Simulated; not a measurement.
# HoAlTe3: from a guess to a relaxed structure

Where does this trial cell of HoAlTe3 go when cell and atoms are let free?

Computed with an electronic-structure code (DFT PBE, scalar-relativistic, plane waves, PAW; 4f electrons in the core of a trivalent norm-conserving potential, unless a step's input says otherwise).

### 1 Starting point

Symmetry: Pm-3m, No. 221, cubic system. Conventional cell: a = 5.123 Å, b = 5.123 Å, c = 5.123 Å, α = 90.00°, β = 90.00°, γ = 90.00°. Ho (site symmetry m-3m) has 12 Te at 3.62 Å in its first shell of neighbours. Around Al (site symmetry m-3m) lie 6 Te at 2.56 Å. Around Te (site symmetry 4/mmm) lie 2 Al at 2.56 Å and 4 Ho at 3.62 Å.

Structure file:

```
CELL_PARAMETERS angstrom
5.12297 0.00000 0.00000
0.00000 5.12297 0.00000
0.00000 0.00000 5.12297
ATOMIC_POSITIONS crystal
Ho 0.00000 0.00000 0.00000
Al 0.50000 0.50000 0.50000
Te 0.50000 0.50000 0.00000
Te 0.00000 0.50000 0.50000
Te 0.50000 0.00000 0.50000
```

The cell is invented: species swapped into a database cell of NaNbO3 (Pm-3m, No. 221), with Ho on the Na sites, Al on the Nb sites and Te on the O sites. Lengths come from tabulated atomic sizes and are only a guess.

### 2 Probe: one point on a coarse mesh

The input, input.yaml:

```yaml
crystal:
  lattice:
    - [5.12296535, 0.0, 0.0]
    - [0.0, 5.12296535, 0.0]
    - [0.0, 0.0, 5.12296535]
  atoms:
    - { symbol: Ho, position: [0.0, 0.0, 0.0] }
    - { symbol: Al, position: [0.5, 0.5, 0.5] }
    - { symbol: Te, position: [0.5, 0.5, 0.0] }
    - { symbol: Te, position: [0.0, 0.5, 0.5] }
    - { symbol: Te, position: [0.5, 0.0, 0.5] }
basis:
  ecutwfc: 690
kpoints:
  mp_grid: { grid: [4, 4, 4] }
hamiltonian:
  xc: pbe
  pseudopotentials:
    kind: paw
    paw: { Ho: "pseudopotentials/pbe/nc/lanthanide_3plus/Ho.nc.paw" }
scf:
  occupations: { method: gaussian, width: 0.1 }
  lower_state_search: "off"
output:
  forces: true
  stress: true
  eigenvalues: true
```

The run is started by

```bash
$ dft run input.yaml --threads 1 --pin off --max-ram 2560MiB --backend cpu --events-out ev --progress --plain --runs-dir out
```

The program printed (excerpt; [...] marks lines left out):

```text
[...]
SCF converged after 8 iterations
Free energy (F): -22679.626756 eV
[...]
E sigma→0 (E₀):  -22679.614180 eV
Entropy (-TS):   -0.025152 eV (-5.030 meV/atom)
Fermi energy:    10.308855 eV
[...]
--- Forces (eV/Å), atoms counted from 1 ---
  atom   1  Ho    -0.00000000    -0.00000000     0.00000000
  atom   2  Al     0.00000000     0.00000000     0.00000000
  atom   3  Te     0.00000000    -0.00000000     0.00000000
  atom   4  Te     0.00000000    -0.00000000    -0.00000000
  atom   5  Te     0.00000000    -0.00000000    -0.00000000
[...]
--- Stress (GPa, compression-positive) ---
        7.242284      -0.000000      -0.000000
        0.000000       7.242284      -0.000000
        0.000000       0.000000       7.242284
  P = ⅓ Tr σ = 7.2423 GPa (72.423 kbar)
--- Band table (eV; the first three rows and the last of 10) ---
[...]
```

It took 7.3 s on 1 thread of Arm Neoverse V1, shared host; peak memory 0.44 GiB.

Read-out: pressure 7.2 GPa, largest force 0.00 eV/Å, gap on this mesh none (metal). A cheap, loose relaxation comes first.

### 3 Coarse relaxation

Edit input.yaml of step 2 so:

```diff
@@ -27 +27,6 @@
   eigenvalues: true
+relax:
+  adjacent_minimum: "off"
+  f_tol: 0.04
+  max_steps: 70
+  cell: { stress_tol: 0.4 }
```

The run is started by

```bash
$ dft run input.yaml --threads 1 --pin off --max-ram 2560MiB --backend cpu --events-out ev --progress --plain --runs-dir out
```

The program printed:

```text
Warning: RAYON_NUM_THREADS=1 ignored (pool sized by the plan → 1); use --threads N
Ho: read from a norm-conserving record beside PAW files; such a site has no one-centre terms, and under a hybrid no exact exchange with its core (scaled_semilocal), whatever hamiltonian.pseudopotentials.frozen_core_exchange says
Engine: dft, aarch64-unknown-linux-gnu
Pseudopotentials: kind: paw
Pseudopotential: Ho, nc, valence charge 11, recommended cutoff 680.284656 eV (normal), <dir>
Pseudopotential: Al, paw, valence charge 3, recommended cutoff 420 eV (normal), Al.paw
Pseudopotential: Te, paw, valence charge 16, recommended cutoff 420 eV (normal), Te.paw
Functional definition: PBE
  parameter kappa = 0.804
  parameter beta = 0.06672455060314922
  exchange = pbe_x(kappa = kappa, mu = beta*pi^2/3)
  correlation = pbe_c(beta = beta)
Crystal: 5 atoms, lattice volume = 134.451 Å³
Basis set: ecut = 690 eV, 5497 PW (Γ), exchange–correlation on 90×90×90 points (8 copies of the dense FFT grid, shifted against one another)
Bands: 38, of which v1, the nominal top of the filled ones, is band 31 counted from 1 (30 counted from 0)
Symmetry: 48 space group operations
Space group: Pm-3m (ITA 221), of the structure as read, at distance tolerance 5.1e-5 Å
k-points: 10 of 64
Non-local potential: Ho, projectors of the file, l = 0: 2, l = 1: 2, l = 2: 2, l = 3: 1
Non-local potential: Al, projectors of the file, l = 0: 2, l = 1: 2, l = 2: 1
Non-local potential: Te, projectors of the file, l = 0: 2, l = 1: 2, l = 2: 2, l = 3: 2
PAW form: soft (Blöchl's): semilocal exchange-correlation on the pseudo side does not see the compensation charge
PAW one-centre angular grid: Al, 110 points (default); XC on 64 Gauss nodes
PAW one-centre angular grid: Te, 590 points (default); XC on 64 Gauss nodes
Initial density: superposition of atomic densities (chi_scale 0.1, normalization cell, long waves kept (reshape's long-wave potential 0.00 eV rms))
Initial wavefunctions: pseudopotential atomic-orbital guess
Functional: x = pbe(κ = 0.804, μ = 0.2195149727645171), c = pbe(β = 0.06672455060314922)
SCF iter   1: F=—  HF=-22679.761937 eV  |F-HF|=—  |Δ(HF+E_count)|=         —  Δρ=2.15e-2  dr2=5.66e-1  ethr=3.10e-3  ⟨swp⟩=7.7  Hψ=1678  notcnv=0
preconditioner: auto → Kerker (q_TF=auto, 2.398 Å⁻¹)  [metal: Δε(μ)=0.077 eV  Ē_g=7.101 eV  σ=0.100 eV  W_gap=0.40  n_scr=26 (ndim 8)  ℏωp=15.7 eV  f_vac=0.000  D(μ)=5.22/eV (n_scr^D=32)]
SCF iter   2: F=—  HF=-22679.661331 eV  |F-HF|=—  |Δ(HF+E_count)|=   1.01e-1  Δρ=1.26e-2  dr2=1.76e-1  ethr=9.12e-4  ⟨swp⟩=3.0  Hψ=614  notcnv=0  defer=16
preconditioner: auto → Resta (q_TF=auto, 2.398 Å⁻¹)  ε∞=5.8  [insulator: Δε(μ)=0.185 eV  Ē_g=7.191 eV  σ=0.100 eV  W_gap=0.58  n_scr=26 (ndim 8)  ℏωp=15.7 eV  f_vac=0.000  D(μ)=4.75/eV (n_scr^D=32)  ε∞_Penn≈5.8]
SCF iter   3: F=—  HF=-22679.626493 eV  |F-HF|=—  |Δ(HF+E_count)|=   3.48e-2  Δρ=2.37e-3  dr2=5.90e-3  ethr=2.85e-4  ⟨swp⟩=2.1  Hψ=677  notcnv=0  defer=16
SCF iter   4: F=—  HF=-22679.626655 eV  |F-HF|=—  |Δ(HF+E_count)|=   1.62e-4  Δρ=4.19e-4  dr2=2.55e-4  ethr=9.51e-6  ⟨swp⟩=2.0  Hψ=614  notcnv=0  defer=16
SCF iter   5: F=—  HF=-22679.626805 eV  |F-HF|=—  |Δ(HF+E_count)|=   1.50e-4  Δρ=1.10e-4  dr2=1.58e-5  ethr=4.12e-7  ⟨swp⟩=2.2  Hψ=663  notcnv=0  defer=16
SCF iter   6: F=—  HF=-22679.626756 eV  |F-HF|=—  |Δ(HF+E_count)|=   4.83e-5  Δρ=2.46e-5  dr2=9.02e-7  ethr=2.54e-8  ⟨swp⟩=2.1  Hψ=688  notcnv=0  defer=16
SCF iter   7: F=—  HF=-22679.626756 eV  |F-HF|=—  |Δ(HF+E_count)|=   1.28e-7  Δρ=7.76e-6  dr2=1.03e-7  ethr=1.61e-10  ⟨swp⟩=12.9  Hψ=2131  notcnv=0
SCF iter   8: F=-22679.626756 eV  HF=-22679.626756 eV  |F-HF|=2.15e-9  |Δ(HF+E_count)|=   3.43e-8  Δρ=1.86e-6  dr2=6.64e-9  ethr=1.61e-10  ⟨swp⟩=4.9  Hψ=1340  notcnv=0
SCF 1 converged in 8 iterations: F = -22679.626756 eV  dr2 = 6.64e-9
relax step   1: F+E_penalty+E_count = -22679.62675616 eV  Δ(F+E_penalty+E_count) = +0.000e0 eV  max|allowed force component| = 2.398e-29 eV/Å  Δτ_max = 0.0000 Å  P = +7.242 GPa  Ω = 134.451 Å³  (8 SCF iters, dr2 threshold 1.00e-7 eV, accepted)
Crystal: 5 atoms, lattice volume = 155.089 Å³
Basis set: ecut = 690 eV, 6403 PW (Γ), exchange–correlation on 90×90×90 points (8 copies of the dense FFT grid, shifted against one another)
Initial density: handed on by an earlier stage of this run
Initial wavefunctions: those handed on with the density
iter 1 solved again at ethr=3.02e-4 eV; its pass at ethr=3.10e-3 eV (dr2=1.87e-1 eV) is discarded
SCF iter   1: F=—  HF=-22679.980159 eV  |F-HF|=—  |Δ(HF+E_count)|=         —  Δρ=6.92e-3  dr2=1.88e-1  ethr=3.02e-4  ⟨swp⟩=1.5  Hψ=2220  notcnv=0
preconditioner: auto → Kerker (q_TF=auto, 2.342 Å⁻¹)  [metal: Δε(μ)=0.099 eV  Ē_g=6.633 eV  σ=0.100 eV  W_gap=0.43  n_scr=32 (ndim 8)  ℏωp=14.6 eV  f_vac=0.000  D(μ)=3.63/eV (n_scr^D=26)]
SCF iter   2: F=—  HF=-22679.939887 eV  |F-HF|=—  |Δ(HF+E_count)|=   4.03e-2  Δρ=3.33e-3  dr2=4.06e-2  ethr=3.02e-4  ⟨swp⟩=1.8  Hψ=388  notcnv=0
preconditioner: auto → Resta (q_TF=auto, 2.342 Å⁻¹)  ε∞=6.0  [insulator: Δε(μ)=0.281 eV  Ē_g=6.539 eV  σ=0.100 eV  W_gap=0.69  n_scr=32 (ndim 8)  ℏωp=14.6 eV  f_vac=0.000  D(μ)=4.83/eV (n_scr^D=32)  ε∞_Penn≈6.0]
SCF iter   3: F=—  HF=-22679.930937 eV  |F-HF|=—  |Δ(HF+E_count)|=   8.95e-3  Δρ=8.61e-4  dr2=1.43e-3  ethr=6.55e-5  ⟨swp⟩=2.2  Hψ=584  notcnv=0
SCF iter   4: F=—  HF=-22679.930932 eV  |F-HF|=—  |Δ(HF+E_count)|=   4.40e-6  Δρ=2.26e-4  dr2=1.44e-4  ethr=2.30e-6  ⟨swp⟩=2.4  Hψ=617  notcnv=0
SCF iter   5: F=—  HF=-22679.930890 eV  |F-HF|=—  |Δ(HF+E_count)|=   4.21e-5  Δρ=5.58e-5  dr2=8.46e-6  ethr=2.33e-7  ⟨swp⟩=2.0  Hψ=538  notcnv=0
SCF iter   6: F=—  HF=-22679.930893 eV  |F-HF|=—  |Δ(HF+E_count)|=   2.79e-6  Δρ=1.97e-5  dr2=1.35e-6  ethr=1.36e-8  ⟨swp⟩=2.5  Hψ=613  notcnv=0
SCF iter   7: F=-22679.930893 eV  HF=-22679.930893 eV  |F-HF|=1.27e-10  |Δ(HF+E_count)|=   5.47e-8  Δρ=5.34e-6  dr2=7.55e-8  ethr=8.06e-10  ⟨swp⟩=7.5  Hψ=1827  notcnv=0
SCF 2 converged in 7 iterations: F = -22679.930893 eV  dr2 = 7.55e-8
relax step   2: F+E_penalty+E_count = -22679.93089316 eV  Δ(F+E_penalty+E_count) = -3.041e-1 eV  max|allowed force component| = 3.066e-29 eV/Å  Δτ_max = 0.0000 Å  P = -1.458 GPa  Ω = 155.089 Å³  energy of the carried Pulay correction = -2.225e-4 eV  (7 SCF iters, dr2 threshold 5.00e-7 eV, accepted)
Crystal: 5 atoms, lattice volume = 151.201 Å³
Basis set: ecut = 690 eV, 6235 PW (Γ), exchange–correlation on 90×90×90 points (8 copies of the dense FFT grid, shifted against one another)
iter 1 solved again at ethr=7.41e-6 eV; its pass at ethr=3.10e-3 eV (dr2=4.59e-3 eV) is discarded
SCF iter   1: F=—  HF=-22679.953453 eV  |F-HF|=—  |Δ(HF+E_count)|=         —  Δρ=1.10e-3  dr2=4.58e-3  ethr=7.41e-6  ⟨swp⟩=1.8  Hψ=2166  notcnv=0
preconditioner: auto → Resta (q_TF=auto, 2.352 Å⁻¹)  ε∞=6.1  [insulator: Δε(μ)=0.231 eV  Ē_g=6.574 eV  σ=0.100 eV  W_gap=0.70  n_scr=26 (ndim 8)  ℏωp=14.8 eV  f_vac=0.000  D(μ)=4.98/eV (n_scr^D=32)  ε∞_Penn≈6.1]
SCF iter   2: F=—  HF=-22679.952347 eV  |F-HF|=—  |Δ(HF+E_count)|=   1.11e-3  Δρ=4.03e-4  dr2=3.98e-4  ethr=7.38e-6  ⟨swp⟩=1.5  Hψ=416  notcnv=0
SCF iter   3: F=—  HF=-22679.952199 eV  |F-HF|=—  |Δ(HF+E_count)|=   1.48e-4  Δρ=1.63e-4  dr2=4.69e-5  ethr=6.41e-7  ⟨swp⟩=2.0  Hψ=634  notcnv=0
SCF iter   4: F=—  HF=-22679.952197 eV  |F-HF|=—  |Δ(HF+E_count)|=   2.07e-6  Δρ=3.33e-5  dr2=2.95e-6  ethr=7.56e-8  ⟨swp⟩=2.0  Hψ=548  notcnv=0
SCF iter   5: F=-22679.952197 eV  HF=-22679.952197 eV  |F-HF|=4.38e-8  |Δ(HF+E_count)|=   8.66e-8  Δρ=9.16e-6  dr2=1.75e-7  ethr=8.06e-10  ⟨swp⟩=8.1  Hψ=1947  notcnv=0
SCF 3 converged in 5 iterations: F = -22679.952197 eV  dr2 = 1.75e-7
relax step   3: F+E_penalty+E_count = -22679.95219707 eV  Δ(F+E_penalty+E_count) = -2.130e-2 eV  max|allowed force component| = 2.043e-29 eV/Å  Δτ_max = 0.0000 Å  P = -0.268 GPa  Ω = 151.201 Å³  energy of the carried Pulay correction = -1.830e-4 eV  (5 SCF iters, dr2 threshold 5.00e-7 eV, accepted)
Basis set: ecut = 690 eV, 6235 PW (Γ), exchange–correlation on 96×96×96 points (8 copies of the dense FFT grid, shifted against one another)
Initial wavefunctions: pseudopotential atomic-orbital guess (no wavefunctions were taken with the density)
iter 1 solved again at ethr=9.66e-8 eV; its pass at ethr=3.10e-3 eV (dr2=5.99e-5 eV) is discarded
SCF iter   1: F=—  HF=-22679.952785 eV  |F-HF|=—  |Δ(HF+E_count)|=         —  Δρ=1.07e-4  dr2=8.46e-7  ethr=9.66e-8  ⟨swp⟩=4.0  Hψ=2899  notcnv=0
preconditioner: auto → Resta (q_TF=auto, 2.352 Å⁻¹)  ε∞=6.0  [insulator: Δε(μ)=0.256 eV  Ē_g=6.597 eV  σ=0.100 eV  W_gap=0.74  n_scr=26 (ndim 8)  ℏωp=14.8 eV  f_vac=0.000  D(μ)=5.03/eV (n_scr^D=32)  ε∞_Penn≈6.0]
SCF iter   2: F=—  HF=-22679.952862 eV  |F-HF|=—  |Δ(HF+E_count)|=   7.73e-5  Δρ=5.45e-5  dr2=2.62e-7  ethr=1.36e-9  ⟨swp⟩=2.2  Hψ=590  notcnv=0
SCF iter   3: F=—  HF=-22679.952899 eV  |F-HF|=—  |Δ(HF+E_count)|=   3.66e-5  Δρ=2.81e-6  dr2=1.13e-8  ethr=4.23e-10  ⟨swp⟩=2.7  Hψ=697  notcnv=0
SCF iter   4: F=-22679.952899 eV  HF=-22679.952899 eV  |F-HF|=1.75e-9  |Δ(HF+E_count)|=   3.95e-8  Δρ=9.00e-7  dr2=2.02e-9  ethr=5.16e-12  ⟨swp⟩=7.2  Hψ=1838  notcnv=0
SCF 4 converged in 4 iterations: F = -22679.952899 eV  dr2 = 2.02e-9
relax step   4: F+E_penalty+E_count = -22679.95289909 eV  Δ(F+E_penalty+E_count) = -7.020e-4 eV  max|allowed force component| = 4.236e-29 eV/Å  Δτ_max = 0.0000 Å  P = -0.254 GPa  Ω = 151.201 Å³  stress off target by 2.54e-1 GPa  SCF on the basis re-selected at this cell (its energy is not comparable with the rows above)  (4 SCF iters)
basis re-selected at this cell: Δ(F+E_penalty+E_count) = -7.020e-4 eV, ΔP = +0.014 GPa vs the last step (what re-selecting the basis moved, of the pressure what is left beyond the Pulay correction that the steps carried, after the strain that the cell walked since its last selection, with what the two solves' SCF thresholds leave and, on support functions, any second-order correction that the steps lacked; it is no measure of the basis error at this ecutwfc). The dense FFT grid was sized anew with the basis: this SCF ran on 48×48×48 points, the steps before it on 45×45×45, so part of this shift can come from that change (see relax.cell in the input reference). This SCF's stress stands 2.54e-1 GPa from its target on what of the cell is left free (relax.cell.stress_tol is 4.00e-1 GPa) and its largest allowed force component is 4.24e-29 eV/Å (relax.f_tol is 4.00e-2 eV/Å): within both
SCF converged after 4 iterations
Free energy (F): -22679.952899 eV
Harris-Foulkes:  -22679.952899 eV  (|F-HF|=1.75e-9)
Internal energy: -22679.927761 eV  (E = F + TS)
E sigma→0 (E₀):  -22679.940330 eV
Entropy (-TS):   -0.025138 eV (-5.028 meV/atom)
Fermi energy:    8.673557 eV
--- Per-component energies (eV) ---
  E_band       = -914.418523
  E_kinetic    = 854.818908
  E_local      = -4561.673121  (includes V_loc(G=0)·N_el)
  E_nonlocal   = -905.468490
  E_hartree    = 2693.368333
  E_xc         = -712.689860
  E_vxc        = -543.437986  (∫ρ·V_xc dr)
  E_paw        = -14455.474235  (= ΣΔE_a)
  E_vpaw       = -1145.394151  (= ΣTr[D̂ρ^β])
  E_aug_tail   = 0.000135  (compensation charges beyond the density's cutoff)
  E_ewald      = -5592.809431
  E_smearing   = -0.025138  (= −TS)
  E_closure    = 0.000000  (closes the sum)
  Σ components = -22679.952899   (vs F -22679.952899, Δ=0.00e0)
--- Forces (eV/Å), atoms counted from 1 ---
  atom   1  Ho     0.00000000     0.00000000    -0.00000000
  atom   2  Al    -0.00000000    -0.00000000     0.00000000
  atom   3  Te     0.00000000    -0.00000000     0.00000000
  atom   4  Te     0.00000000     0.00000000    -0.00000000
  atom   5  Te    -0.00000000    -0.00000000     0.00000000
  max |Σ_I F_I| component: 1.96e-29 eV/Å
--- Stress (GPa, compression-positive) ---
       -0.254327      -0.000000       0.000000
       -0.000000      -0.254327      -0.000000
        0.000000      -0.000000      -0.254327
  P = ⅓ Tr σ = -0.2543 GPa (-2.543 kbar)
--- Band table (eV; the first three rows and the last of 10) ---
  k-point 0: bands = ["-42.5851", "-27.5481", "-27.5394", "-27.5394", "-27.5274", "-27.5274", "-27.5274", "-27.5133", "-27.5133", "-27.5133", "-27.5079", "-27.5079", "-27.5072", "-27.5072", "-27.5072", "-27.5013", "-17.1970", "-17.1970", "-17.1970", "-3.6843", "-1.2031", "-1.2031", "3.9697", "3.9697", "3.9697", "6.7009", "7.9076", "7.9076", "7.9076", "8.3901", "8.3901", "8.3901", "9.5729", "9.5729", "9.7646", "9.7646", "9.7646", "10.0266"]
  k-point 1: bands = ["-42.5851", "-27.5469", "-27.5403", "-27.5394", "-27.5273", "-27.5253", "-27.5253", "-27.5153", "-27.5153", "-27.5133", "-27.5079", "-27.5072", "-27.5072", "-27.5072", "-27.5071", "-27.5021", "-17.1983", "-17.1968", "-17.1968", "-3.4603", "-1.6251", "-1.1773", "4.1110", "4.1214", "4.1214", "6.8359", "7.1228", "7.2669", "7.2669", "8.0021", "8.0824", "8.0824", "9.8593", "9.9068", "10.6765", "10.6765", "10.6969", "11.6679"]
  k-point 2: bands = ["-42.5851", "-27.5452", "-27.5418", "-27.5394", "-27.5273", "-27.5204", "-27.5204", "-27.5203", "-27.5203", "-27.5133", "-27.5079", "-27.5073", "-27.5072", "-27.5072", "-27.5057", "-27.5035", "-17.1995", "-17.1967", "-17.1967", "-3.0860", "-2.1818", "-1.1508", "4.3104", "4.3104", "4.5105", "5.8007", "6.6556", "6.7404", "6.7404", "7.8637", "7.8637", "9.9669", "10.0412", "10.5545", "11.2449", "11.5270", "11.6438", "11.6438"]
  k-point 9: bands = ["-42.5851", "-27.5424", "-27.5424", "-27.5424", "-27.5210", "-27.5210", "-27.5210", "-27.5205", "-27.5205", "-27.5205", "-27.5096", "-27.5062", "-27.5062", "-27.5042", "-27.5042", "-27.5042", "-17.1989", "-17.1989", "-17.1989", "-2.0161", "-2.0161", "-2.0161", "1.0127", "4.8685", "4.8685", "4.8685", "8.2072", "8.2072", "8.3994", "9.6368", "9.6368", "9.6368", "10.3277", "10.3277", "10.3277", "10.5720", "10.5720", "11.8968"]
--- Relaxed structure (3 steps of the walk, 3 accepted, 1 SCFs on fresh bases) ---
  F+E_penalty+E_count = -22679.95289909 eV   max|allowed force component| = 4.236e-29 eV/Å   (the final SCF, on the basis selected at the relaxed cell)
  cell:  # Å, volume = 151.2013 Å³
    - [5.327439173063395, -2.8888949165808538e-34, 1.283953296258157e-34]
    - [-4.172848212839011e-34, 5.327439173063395, -6.419766481290785e-35]
    - [2.567906592516314e-33, -6.419766481290785e-35, 5.327439173063393]
  atoms:
    - { symbol: Ho, position: [3.035719205269788e-34, -2.3887883323205985e-35, 1.1278213765710093e-35] }
    - { symbol: Al, position: [0.49999999999999994, 0.49999999999999994, 0.4999999999999999] }
    - { symbol: Te, position: [0.49999999999999994, 0.49999999999999994, -7.518809177137924e-36] }
    - { symbol: Te, position: [-3.7907329601354377e-35, 0.49999999999999994, 0.4999999999999999] }
    - { symbol: Te, position: [0.49999999999999994, 5.4824650249871404e-36, 0.4999999999999999] }
```

Run time: 29 s. Hardware: 1 thread of Arm Neoverse V1, shared host; peak memory 0.48 GiB.

Step by step:

| step | E - E(step 1) (eV/cell) | largest force component (eV/Å) | pressure (GPa) | volume (Å³) |
| --- | --- | --- | --- | --- |
| 1 | 0.0000 | 0.0000 | 7.24 | 134.45 |
| 2 | -0.3041 | 0.0000 | -1.46 | 155.09 |
| 3 | -0.3254 | 0.0000 | -0.27 | 151.20 |
| 4 | -0.3261 | 0.0000 | -0.25 | 151.20 |

Step 1 is the start. Step 4 repeats the geometry before it on a plane-wave basis chosen anew for that cell, so its energy need not be comparable with the rows above.

|  | before | after | change |
| --- | --- | --- | --- |
| a (Å) | 5.123 | 5.327 | +4.0 % |
| b (Å) | 5.123 | 5.327 | +4.0 % |
| c (Å) | 5.123 | 5.327 | +4.0 % |
| volume (Å³/atom) | 26.89 | 30.24 | +12.5 % |
| shortest distance (Å) | 2.561 | 2.664 | +4.0 % |
| space group (0.01 Å) | Pm-3m | Pm-3m | same |

Forces and stress were held to the start's 48 operations: a distortion of lower symmetry was not tested.

(Part 1 of 2 ends here.)
